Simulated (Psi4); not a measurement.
# MoO3 (molybdenum trioxide) at CAM-B3LYP/def2-SVPD (core potential)

What is the energy change on altering one bond length of MoO3 (molybdenum trioxide) at CAM-B3LYP/def2-SVPD (core potential)? 

The calculation is run with Psi4 1.11.

## 1. The system as given

MoO3 has 4 atoms, charge 0, and is taken as a singlet. SMILES: `[O]=[Mo](=[O])=[O]`. The shape is that of a PBE0-D4/def2-TZVP optimisation.

Bond lengths: O1–Mo2 1.692 Å, Mo2–O3 1.692 Å, Mo2–O4 1.692 Å. Angles: O1–Mo2–O3 110.3°, O1–Mo2–O4 110.3°, O3–Mo2–O4 110.3°.

## 2. A single-point energy at CAM-B3LYP/def2-SVPD (core potential)

Contents of input.json:

```json
{
  "schema_name": "qcschema_input",
  "schema_version": 1,
  "molecule": {
    "schema_name": "qcschema_molecule",
    "schema_version": 2,
    "symbols": ["O", "Mo", "O", "O"],
    "geometry": [-1.82925489, -0.28308097, 2.38577923, -0.26097118, -0.63589284, -0.37851214, 2.84781727, -1.14819759, 0.16780768, -0.65233346, 1.95322092, -2.21362518],
    "molecular_charge": 0,
    "molecular_multiplicity": 1,
    "fix_symmetry": "c1"
  },
  "driver": "energy",
  "model": {
    "method": "cam-b3lyp",
    "basis": "def2-SVPD"
  },
  "keywords": {
    "reference": "rks",
    "puream": true,
    "e_convergence": 1e-09,
    "d_convergence": 1e-08,
    "scf_type": "pk",
    "dft_radial_points": 99,
    "dft_spherical_points": 590,
    "scf_properties": ["QUADRUPOLE", "DIPOLE", "WIBERG_LOWDIN_INDICES"]
  }
}
```

Started as:

```sh
$ psi4 --qcschema input.json -n 1 --memory 1600MB
```

stdout:

```text
[...]
    !!!  WARNING: ECP capability is in beta. Please check occupations closely.  !!!
[...]
  Running in c1 symmetry.
[...]
  Nuclear repulsion =  141.662163929513753
[...]
  Multiplicity = 1
[...]
  Nalpha       = 19
  Nbeta        = 19
[...]
    Number of basis functions: 103
[...]
   @RKS iter   1:  -292.32965686443202    2.15169e-01   1.67265e-02 DIIS/ADIIS
[...]
   @RKS iter  17:  -293.63275508968843   -1.13687e-12   2.62765e-09 DIIS
[...]
    Orbital Energies [Eh]
    ---------------------
    Doubly Occupied:
       1A    -19.250217     2A    -19.250201     3A    -19.250177
       4A     -2.799589     5A     -1.804378     6A     -1.804365
       7A     -1.792279     8A     -1.010690     9A     -0.992761
      10A     -0.992745    11A     -0.526853    12A     -0.526847
      13A     -0.497812    14A     -0.497792    15A     -0.494609
      16A     -0.412789    17A     -0.398187    18A     -0.398183
      19A     -0.391983
[...]
  @RKS Final Energy:  -293.63275508968843
   => Energetics <=
    Nuclear Repulsion Energy =            141.6621639295137527
    One-Electron Energy =                -707.8614405124377527
    Two-Electron Energy =                 296.9217997063562962
    DFT Exchange-Correlation Energy =     -24.3552782131207337
    Empirical Dispersion Energy =           0.0000000000000000
    VV10 Nonlocal Energy =                  0.0000000000000000
    Total Energy =                       -293.6327550896884304
[...]
 Multipole Moments:
 ------------------------------------------------------------------------------------
     Multipole            Electronic (a.u.)      Nuclear  (a.u.)        Total (a.u.)
 ------------------------------------------------------------------------------------
 L = 1.  Multiply by 2.5417464519 to convert [e a0] to [Debye]
 Dipole X            :         -5.1484878            4.4055885           -0.7428993
 Dipole Y            :        -10.8851435            9.3146936           -1.5704499
 Dipole Z            :         -6.6106883            5.6567727           -0.9539156
 Magnitude           :                                                    1.9819605
 L = 2.  Multiply by 1.3450342976 to convert [e a0^2] to [Debye ang]
 Quadrupole XX       :       -127.8344736           96.5046717          -31.3298019
 Quadrupole XY       :         31.4945462          -28.8962709            2.5982753
[...]
```

The result, in JSON:

```text
{
 "driver": "energy",
 "model": {
  "method": "cam-b3lyp",
  "basis": "def2-SVPD"
 },
 "success": true,
 "return_result": -293.63275508968843,
 "properties": {
  "calcinfo_nbasis": 103,
  "calcinfo_nmo": 103,
  "calcinfo_nalpha": 19,
  "calcinfo_nbeta": 19,
  "calcinfo_natom": 4,
  "nuclear_repulsion_energy": 141.66216392951375,
  "return_energy": -293.63275508968843,
  "scf_one_electron_energy": -707.8614405124378,
  "scf_two_electron_energy": 296.9217997063563,
  "scf_xc_energy": -24.355278213120734,
  "scf_dipole_moment": [-0.7428992758696475, -1.5704499490494879, -0.9539155553555627],
  "scf_total_energy": -293.63275508968843,
  "scf_iterations": 17
 }
}
```

Wall time 29 s (1 thread of Intel Xeon Platinum 8259CL at 2.50GHz (Skylake/Cascade Lake), shared host); peak memory 0.74 GiB.

## 3. The distorted shape: energy and forces at CAM-B3LYP/def2-SVPD (core potential)

Contents of run.py:

```python
import numpy as np
from ase.calculators.psi4 import Psi4
from ase import Atoms

mol = Atoms(['O', 'Mo', 'O', 'O'], positions=[
    [-2.284080, 0.067080, 1.031220],
    [-1.454180, -0.119620, -0.431580],
    [1.507000, -0.607600, 0.088800],
    [-1.661280, 1.250480, -1.402680],
])
calc = Psi4(atoms=mol, method='cam-b3lyp', basis='def2-SVPD', memory='1600MB', num_threads=1, charge=0, multiplicity=1, label='psi4-calc', reference='rks')
calc.psi4.set_options({'puream': True, 'e_convergence': 1e-09, 'd_convergence': 1e-08, 'scf_type': 'pk', 'dft_radial_points': 99, 'dft_spherical_points': 590})
mol.calc = calc

forces = mol.get_forces()
print(f'energy: {mol.get_potential_energy():.6f} eV')
print('forces / eV A^-1')
print(np.round(forces, 5))
```

Started as:

```sh
$ python run.py
```

psi4-calc.dat:

```text
[...]
    !!!  WARNING: ECP capability is in beta. Please check occupations closely.  !!!
[...]
  Running in c1 symmetry.
[...]
  Nuclear repulsion =  118.791893625696957
[...]
  Multiplicity = 1
[...]
  Nalpha       = 19
  Nbeta        = 19
[...]
    Number of basis functions: 103
[...]
   @RKS iter   1:  -291.13046214087672    8.90840e-01   1.87132e-02 DIIS/ADIIS
[...]
   @RKS iter  39:  -293.35729171604612   -4.01883e-11   7.93417e-09 DIIS
[...]
    Orbital Energies [Eh]
    ---------------------
    Doubly Occupied:
       1A    -19.301587     2A    -19.301565     3A    -19.264880
       4A     -2.815043     5A     -1.829641     6A     -1.815413
       7A     -1.785091     8A     -1.042616     9A     -1.031018
      10A     -0.929385    11A     -0.549916    12A     -0.539791
      13A     -0.510016    14A     -0.488391    15A     -0.483987
      16A     -0.435117    17A     -0.370413    18A     -0.359982
      19A     -0.314466
[...]
  @RKS Final Energy:  -293.35729171604612
   => Energetics <=
    Nuclear Repulsion Energy =            118.7918936256969573
    One-Electron Energy =                -661.5525667516035355
    Two-Electron Energy =                 273.5483997763092248
    DFT Exchange-Correlation Energy =     -24.1450183664487525
    Empirical Dispersion Energy =           0.0000000000000000
    VV10 Nonlocal Energy =                  0.0000000000000000
    Total Energy =                       -293.3572917160461202
[...]
 Multipole Moments:
 ------------------------------------------------------------------------------------
     Multipole            Electronic (a.u.)      Nuclear  (a.u.)        Total (a.u.)
 ------------------------------------------------------------------------------------
 L = 1.  Multiply by 2.5417464519 to convert [e a0] to [Debye]
 Dipole X            :        -15.2851984           13.9403804           -1.3448180
 Dipole Y            :         -8.9956153            7.7434322           -1.2521831
 Dipole Z            :         -8.2854992            7.3323598           -0.9531393
 Magnitude           :                                                    2.0700175
[...]
  -Total Gradient:
     Atom            X                  Y                   Z
    ------   -----------------  -----------------  -----------------
       1       -0.013368420048     0.001476086838     0.029759400068
       2       -0.039130563985    -0.019494281998    -0.019553555177
       3        0.053089522629    -0.007665163859     0.009856370425
       4       -0.000599436462     0.025669798732    -0.020071095426
[...]
```

On the terminal:

```text
energy: -7982.658508 eV
forces / eV A^-1
[[ 0.68743 -0.0759  -1.53029]
 [ 2.01217  1.00244  1.00548]
 [-2.72997  0.39416 -0.50683]
 [ 0.03082 -1.31999  1.0321 ]]
```

Wall time 67 s (1 thread of Intel Xeon Platinum 8259CL at 2.50GHz (Skylake/Cascade Lake), shared host); peak memory 0.83 GiB.

## 4. Outcome

At CAM-B3LYP/def2-SVPD (core potential):

| quantity | value |
| --- | --- |
| first shape: total energy | -293.63276 Eh |
| first shape: dipole moment | 5.04 D |
| first shape: HOMO energy | -10.67 eV |
| first shape: LUMO energy | -4.00 eV |
| first shape: HOMO–LUMO gap | 6.66 eV |
| distorted shape: total energy | -293.35729 Eh |
| distorted shape: dipole moment | 5.26 D |
| distorted shape: HOMO energy | -8.56 eV |
| distorted shape: LUMO energy | -4.92 eV |
| distorted shape: HOMO–LUMO gap | 3.64 eV |
| distorted shape: largest force on an atom | 2.804 eV/Å |
| energy change with the Mo2–O3 bond stretched from 1.692 to 3.046 Å | 7.496 eV |

**Reading.** With the Mo2–O3 bond stretched from 1.692 to 3.046 Å the energy rises by 7.50 eV (723 kJ/mol). The first shape isn't relaxed at this level, so the change isn't measured from a minimum. A restricted reference can't describe the breaking bond well at this length.
